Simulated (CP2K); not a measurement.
# PBE/DZVP-MOLOPT-SR-GTH (core potential) run of AlGeH4Cl (SMILES [Cl][AlH][GeH3])

Aim: the energy change on altering one bond length of AlGeH4Cl at PBE/DZVP-MOLOPT-SR-GTH (core potential), from 2 runs. 

Program for the calculation: CP2K 2026.2.

1 further run of the same task is left out (set aside as unsound or not needed).

### Step 1. The molecule

The species is AlGeH4Cl (7 atoms), meant as a singlet with charge 0. SMILES: `[Cl][AlH][GeH3]`. Geometry: relaxed at PBE0-D4/def2-TZVP.

Bond lengths: Cl1–Al2 2.102 Å, Al2–Ge3 2.467 Å, Al2–H4 1.580 Å, Ge3–H5 1.540 Å, Ge3–H6 1.540 Å, Ge3–H7 1.540 Å. Angles: Cl1–Al2–Ge3 116.8°, Cl1–Al2–H4 116.5°, Ge3–Al2–H4 126.7°, Al2–Ge3–H5 111.0°, Al2–Ge3–H6 111.0°, Al2–Ge3–H7 112.3°, H5–Ge3–H6 107.2°, H5–Ge3–H7 107.6°, H6–Ge3–H7 107.6°.

### Step 2. The energy at PBE/DZVP-MOLOPT-SR-GTH (core potential)

run.inp

```
&global
  project run
  run_type ENERGY
  print_level MEDIUM
&end

&force_eval
  method Quickstep
  &dft
    basis_set_file_name BASIS_MOLOPT
    potential_file_name GTH_POTENTIALS
    ! Quickstep
    &qs
      method GPW
      eps_default 1.0E-10
    &end
    ! plane-wave cutoff in Ry
    &mgrid
      cutoff 400
      rel_cutoff 50
      ngrids 4
    &end
    ! isolated system
    &poisson
      periodic NONE
      poisson_solver MULTIPOLE
    &end
    &scf
      scf_guess ATOMIC
      eps_scf 1.0E-06
      max_scf 100
      added_mos 5
      &diagonalization
        algorithm STANDARD
      &end
      &mixing
        method BROYDEN_MIXING
        alpha 0.3
        nbuffer 8
      &end
    &end
    &xc
      &xc_functional PBE
      &end
    &end
    ! extra output
    &print
      &moments
        periodic F
        reference COM
        max_moment 1
      &end
      &mo ON
        energies T
        occupation_numbers T
        ndigits 6
        &each
          qs_scf 0
        &end
        add_last NUMERIC
      &end
      &hirshfeld OFF
      &end
    &end
  &end
  ! atoms, cell and kinds
  &subsys
    &cell
      abc 11.5 11.6 9.4
      periodic NONE
    &end
    &coord
      Cl    -2.499300    -1.527200    -0.126900
      Al    -0.425400    -1.314700     0.144500
      Ge     0.501100     0.959800    -0.093300
      H      0.379500    -2.632000     0.480000
      H      0.225700     1.522500    -1.499900
      H     -0.144000     1.926400     0.916800
      H      2.023700     0.997300     0.133100
    &end
    &topology
      &center_coordinates
      &end
    &end
    &kind Cl
      basis_set DZVP-MOLOPT-SR-GTH-q7
      potential GTH-PBE-q7
    &end
    &kind Al
      basis_set DZVP-MOLOPT-SR-GTH-q3
      potential GTH-PBE-q3
    &end
    &kind Ge
      basis_set DZVP-MOLOPT-SR-GTH-q4
      potential GTH-PBE-q4
    &end
    &kind H
      basis_set DZVP-MOLOPT-SR-GTH-q1
      potential GTH-PBE-q1
    &end
  &end
&end
```

Started as:

```console
$ OMP_NUM_THREADS=1 cp2k.psmp -i run.inp -o run.out
```

The log of the run:

```text
CP2K| version string:                                       CP2K version 2026.2
[...]
 GLOBAL| Method name                                                        CP2K
[...]
 GLOBAL| Run type                                                         ENERGY
[...]
 DFT| Spin restricted Kohn-Sham (RKS) calculation                            RKS
 DFT| Multiplicity                                                             1
[...]
 DFT| Charge                                                                   0
[...]
 FUNCTIONAL| PBE:
 QS| Method:                                                                 GPW
[...]
 QS| Density cutoff [a.u.]:                                                200.0
[...]
 QS| Relative density cutoff [a.u.]:                                        25.0
[...]
                             - Atoms:                                          7
[...]
                             - Spherical basis functions:                     59
[...]
 Number of electrons:                                                         18
[...]
     1 NoMix/Diag. 0.30E+00    1.7     0.93806020       -22.7186260104 -2.27E+01
[...]
    19 Broy./Diag. 0.30E+00    2.9     0.00000091       -23.3093142015  3.75E-09
  *** SCF run converged in    19 steps ***
[...]
  Overlap energy of the core charge distribution:               0.00000179540472
  Self energy of the core charge distribution:                -53.35592366902855
  Core Hamiltonian energy:                                     12.86807276363269
  Hartree energy:                                              23.39676514633156
  Exchange-correlation energy:                                 -6.21823023782874
  Total energy:                                               -23.30931420148833
[...]
                     Mulliken Population Analysis
 #  Atom  Element  Kind  Atomic population                           Net charge
       1     Cl       1          7.269808                             -0.269808
       2     Al       2          2.730585                              0.269415
       3     Ge       3          4.308923                             -0.308923
       4     H        4          0.930257                              0.069743
       5     H        4          0.919059                              0.080941
       6     H        4          0.919135                              0.080865
       7     H        4          0.922234                              0.077766
 # Total charge                             18.000000                  0.000000
[...]
  Dipole moment [Debye]
    X=  0.1337848E+01 Y=  0.2677578E+00 Z=  0.1485084E+00  Total=      1.3724378
 ENERGY| Total FORCE_EVAL ( QS ) energy [hartree]            -23.309314201488327
[...]
```

Wall time 45 s (1 thread of Intel Xeon 6975P-C (Granite Rapids), shared host); peak memory 1.8 GiB.

### Step 3. The distorted shape

mol.inp

```
&FORCE_EVAL
    METHOD QS
    &DFT
        BASIS_SET_FILE_NAME BASIS_MOLOPT
        POTENTIAL_FILE_NAME GTH_POTENTIALS
        CHARGE 0
        MULTIPLICITY 1
        &QS
            METHOD GPW
            EPS_DEFAULT 1.0E-10
        &END QS
        &MGRID
            CUTOFF 400
            REL_CUTOFF 50
            NGRIDS 4
        &END MGRID
        &POISSON
            PERIODIC NONE
            POISSON_SOLVER MULTIPOLE
        &END POISSON
        &SCF
            SCF_GUESS ATOMIC
            EPS_SCF 1.0E-06
            MAX_SCF 50
            &OT ON
                MINIMIZER DIIS
                PRECONDITIONER FULL_SINGLE_INVERSE
            &END OT
            &OUTER_SCF
                EPS_SCF 1.0E-06
                MAX_SCF 5
            &END OUTER_SCF
        &END SCF
        &XC
            &XC_FUNCTIONAL PBE
            &END XC_FUNCTIONAL
        &END XC
        &PRINT
            &MOMENTS
                PERIODIC F
                REFERENCE COM
                MAX_MOMENT 1
            &END MOMENTS
            &MO_CUBES
                NLUMO 5
                NHOMO -1
                WRITE_CUBE F
            &END MO_CUBES
            &HIRSHFELD OFF
            &END HIRSHFELD
        &END PRINT
    &END DFT
    &SUBSYS
        &CELL
            ABC [angstrom] 11.7 11.9 9.4
            PERIODIC NONE
        &END CELL
        &COORD
            Cl    -2.638288    -1.868407    -0.091227
            Al    -0.564388    -1.655907     0.180173
            Ge     0.501100     0.959800    -0.093300
            H      0.240512    -2.973207     0.515673
            H      0.225700     1.522500    -1.499900
            H     -0.144000     1.926400     0.916800
            H      2.023700     0.997300     0.133100
        &END COORD
        &TOPOLOGY
            &CENTER_COORDINATES
            &END CENTER_COORDINATES
        &END TOPOLOGY
        &KIND Cl
            BASIS_SET DZVP-MOLOPT-SR-GTH-q7
            POTENTIAL GTH-PBE-q7
        &END KIND
        &KIND Al
            BASIS_SET DZVP-MOLOPT-SR-GTH-q3
            POTENTIAL GTH-PBE-q3
        &END KIND
        &KIND Ge
            BASIS_SET DZVP-MOLOPT-SR-GTH-q4
            POTENTIAL GTH-PBE-q4
        &END KIND
        &KIND H
            BASIS_SET DZVP-MOLOPT-SR-GTH-q1
            POTENTIAL GTH-PBE-q1
        &END KIND
    &END SUBSYS
&END FORCE_EVAL

&GLOBAL
    PROJECT mol
    RUN_TYPE ENERGY
    PRINT_LEVEL MEDIUM
&END GLOBAL
```

Started as:

```console
$ OMP_NUM_THREADS=1 cp2k.psmp mol.inp > mol.out
```

The log of the run:

```text
CP2K| version string:                                       CP2K version 2026.2
[...]
 GLOBAL| Method name                                                        CP2K
[...]
 GLOBAL| Run type                                                         ENERGY
[...]
 DFT| Spin restricted Kohn-Sham (RKS) calculation                            RKS
 DFT| Multiplicity                                                             1
[...]
 DFT| Charge                                                                   0
[...]
 FUNCTIONAL| PBE:
 QS| Method:                                                                 GPW
[...]
 QS| Density cutoff [a.u.]:                                                200.0
[...]
 QS| Relative density cutoff [a.u.]:                                        25.0
[...]
                             - Atoms:                                          7
[...]
                             - Spherical basis functions:                     59
[...]
 Number of electrons:                                                         18
[...]
     1 OT DIIS     0.80E-01    1.8     0.16418252       -22.3954891695 -2.24E+01
[...]
    19 OT DIIS     0.80E-01    1.8     0.00000054       -23.2968189825 -7.92E-11
  *** SCF run converged in    19 steps ***
[...]
  Overlap energy of the core charge distribution:               0.00000179532038
  Self energy of the core charge distribution:                -53.35592366902855
  Core Hamiltonian energy:                                     12.76685091456553
  Hartree energy:                                              23.46913815702489
  Exchange-correlation energy:                                 -6.17688618041941
  Total energy:                                               -23.29681898253715
[...]
                     Mulliken Population Analysis
 #  Atom  Element  Kind  Atomic population                           Net charge
       1     Cl       1          7.260731                             -0.260731
       2     Al       2          2.747394                              0.252606
       3     Ge       3          4.298450                             -0.298450
       4     H        4          0.926539                              0.073461
       5     H        4          0.921501                              0.078499
       6     H        4          0.921604                              0.078396
       7     H        4          0.923782                              0.076218
 # Total charge                             18.000000                  0.000000
[...]
  Dipole moment [Debye]
    X=  0.1244889E+01 Y= -0.2980023E-02 Z=  0.1812027E+00  Total=      1.2580108
[...]
 HOMO - LUMO gap [eV] :    3.643309
 ENERGY| Total FORCE_EVAL ( QS ) energy [hartree]            -23.296818982537154
[...]
```

Run time: 42 s. Hardware: 1 thread of Intel Xeon 6975P-C (Granite Rapids), shared host; peak memory 1 GiB.

### Step 4. Results

Level: PBE/DZVP-MOLOPT-SR-GTH (core potential).

```
                                                           quantity         value
                                          first shape: total energy  -23.30931 Eh
                                         first shape: dipole moment        1.37 D
                                           first shape: HOMO energy      -6.41 eV
                                           first shape: LUMO energy      -2.45 eV
                                         first shape: HOMO–LUMO gap       3.96 eV
                                      distorted shape: total energy  -23.29682 Eh
                                     distorted shape: dipole moment        1.26 D
                                       distorted shape: HOMO energy      -6.07 eV
                                       distorted shape: LUMO energy      -2.43 eV
                                     distorted shape: HOMO–LUMO gap       3.64 eV
energy change with the Al2–Ge3 bond stretched from 2.467 to 2.838 Å      0.340 eV
```

**Reading.** With the Al2–Ge3 bond stretched from 2.467 to 2.838 Å the energy rises by 0.34 eV (7.8 kcal/mol). The first shape isn't relaxed at this level, so the change isn't measured from a minimum.
